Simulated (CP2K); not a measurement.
# C3H8AlB (SMILES B[C]1([AlH2])CC1), run twice

Aim: energy and gradient of C3H8AlB at PM3.

Program for the calculation: CP2K 2026.2.

2 further runs of the same task are left out: 1 that didn't finish, 1 set aside as unsound or not needed.

## (1) The system as given

C3H8AlB: 13 atoms, total charge 0, spin state singlet. As SMILES, `B[C]1([AlH2])CC1`. The shape comes from a force field and isn't a relaxed structure.

Bond lengths: B1–C2 1.530 Å, C2–Al3 1.999 Å, C2–C4 1.557 Å, C2–C5 1.532 Å, C4–C5 1.464 Å, B1–H6 1.226 Å, B1–H7 1.195 Å, Al3–H8 1.611 Å, Al3–H9 1.635 Å, C4–H10 1.102 Å, C4–H11 1.103 Å, C5–H12 1.118 Å, C5–H13 1.060 Å. Some angles: B1–C2–Al3 119.3°, B1–C2–C4 115.7°, B1–C2–C5 114.9°, Al3–C2–C4 117.3°, Al3–C2–C5 117.7°, C4–C2–C5 56.6°, C2–C4–C5 60.9°, C2–C5–C4 62.6°, C2–B1–H6 124.3°, C2–B1–H7 121.6°.

## (2) The input as first written

job.inp reads:

```
&GLOBAL
  PROJECT_NAME job
  RUN_TYPE ENERGY_FORCE
  PRINT_LEVEL MEDIUM
&END GLOBAL

&FORCE_EVAL
  METHOD Quickstep
  &DFT
    CHARGE 0
    MULTIPLICITY 1
    &QS
      METHOD PM3
      EPS_DEFAULT 1.0E-10
      &SE
        &COULOMB
          CUTOFF [angstrom] 50
          RC_RANGE [angstrom] 0
        &END COULOMB
        &EXCHANGE
          CUTOFF [angstrom] 50
          RC_RANGE [angstrom] 0
        &END EXCHANGE
      &END SE
    &END QS
    &POISSON
      PERIODIC NONE
      POISSON_SOLVER ANALYTIC
    &END POISSON
    ! SCF settings
    &SCF
      SCF_GUESS ATOMIC
      EPS_SCF 1.0E-07
      MAX_SCF 150
      ADDED_MOS 4
      &DIAGONALIZATION
        ALGORITHM STANDARD
      &END DIAGONALIZATION
      &MIXING
        METHOD DIRECT_P_MIXING
        ALPHA 0.4
      &END MIXING
    ! extra output
    &PRINT
      &MOMENTS
        PERIODIC F
        REFERENCE COM
        MAX_MOMENT 1
      &END MOMENTS
      &MO ON
        ENERGIES T
        OCCUPATION_NUMBERS T
        NDIGITS 6
        &EACH
          QS_SCF 0
        &END EACH
        ADD_LAST NUMERIC
      &END MO
      &HIRSHFELD OFF
      &END HIRSHFELD
    &END PRINT
  &END DFT
  ! atoms, cell and kinds
  &SUBSYS
    ! vacuum box
    &CELL
      ABC [angstrom] 14.3 15 15
      PERIODIC NONE
    &END CELL
    &COORD
      SCALED T
      B    0.43165035   0.59604333   0.46269000
      C    0.49926573   0.51846333   0.47773000
      Al   0.47177622   0.42947667   0.57339667
      C    0.55151748   0.48429000   0.39329667
      C    0.60202797   0.53942333   0.45783000
      H    0.45378322   0.66756333   0.42919000
      H    0.34918881   0.58759667   0.47270333
      H    0.51940559   0.33243667   0.56627667
      H    0.42709091   0.46226333   0.66818333
      H    0.53044056   0.51910333   0.33181667
      H    0.56600000   0.41213000   0.39559667
      H    0.61937762   0.60825667   0.43450333
      H    0.65081119   0.50258333   0.49627000
    &END COORD
  &END SUBSYS
  &PRINT
    &FORCES ON
    &END FORCES
  &END PRINT
&END FORCE_EVAL
```

Launch:

```bash
$ OMP_NUM_THREADS=1 cp2k.psmp -i job.inp -o job.out
```

Output:

```text
Possible matches for unknown subsection

 MOMENTS

   subsection MOMENTS in section %__ROOT__%FORCE_EVAL%DFT%ENERGY_CORRECTION%PRINT score:  110
   subsection MOMENTS in section %__ROOT__%FORCE_EVAL%DFT%REAL_TIME_PROPAGATION%PRINT score:  110
   subsection MOMENTS in section %__ROOT__%FORCE_EVAL%DFT%PRINT score:  110
   subsection MOMENTS_FT in section %__ROOT__%FORCE_EVAL%DFT%REAL_TIME_PROPAGATION%PRINT score:  107
   enum SILENT in section %__ROOT__%GLOBAL%PRINT for keyword _SECTION_PARAMETERS_ score:  106

 *******************************************************************************
 *   ___                                                                       *
 *  /   \                                                                      *
 * [ABORT]                                                                     *
 *  \___/               unknown subsection MOMENTS of section PRINT            *
 *    |                                                                        *
 *  O/|                                                                        *
 * /| |                                                                        *
 * / \                                               input/input_parsing.F:192 *
 *******************************************************************************

 ===== Routine Calling Stack =====

            6 section_vals_parse
            5 section_vals_parse
            4 section_vals_parse
            3 section_vals_parse
            2 section_vals_parse
            1 read_input

Program received signal SIGABRT: Process abort signal.

Backtrace for this error:
#0  0x43fdfa05f957 in ???
#1  0x43fe1a914cac in __pthread_kill_implementation
#2  0x43fe1a8bbfb7 in raise
#3  0x43fe1a8a5d37 in abort
#4  0x43fdfa732d83 in ???
#5  0x43fdfa734297 in ???
#6  0x43fdfa8a3e77 in ???
#7  0x43fdfa8a38f7 in ???
#8  0x43fdfa8a38f7 in ???
#9  0x43fdfa8a38f7 in ???
#10  0x43fdfa8a38f7 in ???
#11  0x43fdfa179807 in ???
#12  0x43fdfa9e4e8b in ???
#13  0x43fdfa9e9d0b in ???
#14  0x43fdfa100db3 in ???
#15  0x43fdfa0fef13 in ???
#16  0x43fe1a8a6573 in __libc_start_call_main
#17  0x43fe1a8a6657 in __libc_start_main_impl
#18  0x43fdfa0ff06f in ???
#19  0xffffffffffffffff in ???
```

It took 0.46 s on 1 thread of Arm Neoverse N1, shared host; peak memory 0.13 GiB.

## (3) Reading the log

The input was rejected.

The log says `\___/               unknown subsection MOMENTS of section PRINT`. What is wrong: a section of the input isn't closed.

## (4) The mended input

run.inp reads:

```
&GLOBAL
   PROJECT_NAME run
   RUN_TYPE ENERGY_FORCE
   PRINT_LEVEL MEDIUM
&END
&FORCE_EVAL
   METHOD QUICKSTEP
   &DFT
      # Quickstep
      &QS
         METHOD PM3
         EPS_DEFAULT 1.0E-10
         &SE
            &COULOMB
               CUTOFF [angstrom] 50
               RC_RANGE [angstrom] 0
            &END
            &EXCHANGE
               CUTOFF [angstrom] 50
               RC_RANGE [angstrom] 0
            &END
         &END
      &END
      &POISSON
         PERIODIC NONE
         POISSON_SOLVER ANALYTIC
      &END
      &SCF
         SCF_GUESS ATOMIC
         EPS_SCF 1.0E-07
         MAX_SCF 150
         ADDED_MOS 4
         &DIAGONALIZATION
            ALGORITHM STANDARD
         &END
         &MIXING
            METHOD DIRECT_P_MIXING
            ALPHA 0.4
         &END
      &END
      # extra output
      &PRINT
         &MOMENTS
            PERIODIC F
            REFERENCE COM
            MAX_MOMENT 1
         &END
         &MO ON
            ENERGIES T
            OCCUPATION_NUMBERS T
            NDIGITS 6
            &EACH
               QS_SCF 0
            &END
            ADD_LAST NUMERIC
         &END
         &HIRSHFELD OFF
         &END
      &END
   &END
   &SUBSYS
      &CELL
         ABC 14.3 15 15
         PERIODIC NONE
      &END
      &COORD
         SCALED T
         B    0.43165035   0.59604333   0.46269000
         C    0.49926573   0.51846333   0.47773000
         Al   0.47177622   0.42947667   0.57339667
         C    0.55151748   0.48429000   0.39329667
         C    0.60202797   0.53942333   0.45783000
         H    0.45378322   0.66756333   0.42919000
         H    0.34918881   0.58759667   0.47270333
         H    0.51940559   0.33243667   0.56627667
         H    0.42709091   0.46226333   0.66818333
         H    0.53044056   0.51910333   0.33181667
         H    0.56600000   0.41213000   0.39559667
         H    0.61937762   0.60825667   0.43450333
         H    0.65081119   0.50258333   0.49627000
      &END
   &END
   # extra output
   &PRINT
      &FORCES ON
      &END
   &END
&END
```

Launch:

```bash
$ OMP_NUM_THREADS=1 cp2k.psmp -i run.inp -o run.out
```

Output:

```text
CP2K| version string:                                       CP2K version 2026.2
[...]
 GLOBAL| Method name                                                        CP2K
[...]
 GLOBAL| Run type                                                   ENERGY_FORCE
[...]
                             - Atoms:                                         13
[...]
                             - Spherical basis functions:                     28
[...]
 Number of electrons:                                                         26
[...]
     1 P_Mix/Diag. 0.40E+00    0.0     0.77476305       -14.3465041104 -1.43E+01
[...]
    23 DIIS/Diag.  0.45E-07    0.0     0.00000010       -21.3660711811 -2.84E-14
  *** SCF run converged in    23 steps ***
  Core-core repulsion energy [eV]:                           1654.44364494115393
  Core Hamiltonian energy [eV]:                              -847.38644476163677
  Two-electron integral energy [eV]:                        -2776.91512919223806
  Electronic energy [eV]:                                   -2235.84400935775602
  Total energy [eV]:                                         -581.40036441660186
  Atomic reference energy [eV]:                               586.88876045153506
  Heat of formation [kcal/mol]:                               126.56542931173533
[...]
 SE_DIPOLE| Moment [Debye]         -0.03514376       0.36382630       0.28290527
 SE_DIPOLE| Derivative [a.u.]       0.00000000       0.00000000       0.00000000
 ENERGY| Total FORCE_EVAL ( QS ) energy [hartree]            -21.366071181143496
 FORCES| Atomic forces [hartree/bohr]
 FORCES|   Atom     x               y               z               |f|
 FORCES|      1 -6.21017979E-03  7.37360580E-03 -6.68355491E-03   1.17305712E-02
 FORCES|      2  2.45605574E-02 -1.79346347E-02 -7.85571130E-03   3.14099396E-02
 FORCES|      3  1.91990266E-02  2.31379384E-02 -1.35938168E-02   3.29963433E-02
 FORCES|      4 -3.55356389E-02  8.44628420E-04  2.42226284E-02   4.30143087E-02
 FORCES|      5 -2.57385817E-02  1.27252752E-02  1.63887694E-03   2.87592270E-02
 FORCES|      6 -2.83987700E-03 -1.31429000E-02  8.33575294E-03   1.58204140E-02
 FORCES|      7  2.55496996E-03  1.07683828E-03  1.12639059E-03   2.99269242E-03
 FORCES|      8 -1.11459684E-02  1.69735365E-02  2.07096343E-03   2.04113312E-02
 FORCES|      9  8.38210558E-03 -9.64805015E-03 -2.25430212E-02   2.59139416E-02
 FORCES|     10  2.43858901E-03 -1.49791177E-02 -4.78350898E-03   1.59123424E-02
 FORCES|     11 -3.37590293E-03  3.95003391E-03 -1.29379084E-02   1.39423442E-02
 FORCES|     12  4.53216642E-03 -1.06829723E-02  1.34781042E-02   1.77855481E-02
 FORCES|     13  2.31787337E-02  3.05818289E-04  1.75248051E-02   2.90596974E-02
[...]
```

Wall time 0.42 s (1 thread of Arm Neoverse N1, shared host); peak memory 0.14 GiB.

## (5) Summary of results

Level: PM3.

```
                                 quantity           value
                             total energy    -21.36607 Eh
                            dipole moment          0.46 D
                              HOMO energy       -10.00 eV
                              LUMO energy        -2.13 eV
                            HOMO–LUMO gap         7.87 eV
heat of formation at this unrelaxed shape  126.6 kcal/mol
                 largest force on an atom      2.212 eV/Å
```

What this shows: The largest force is 2.21 eV/Å: the shape isn't a stationary point for this species at this level.
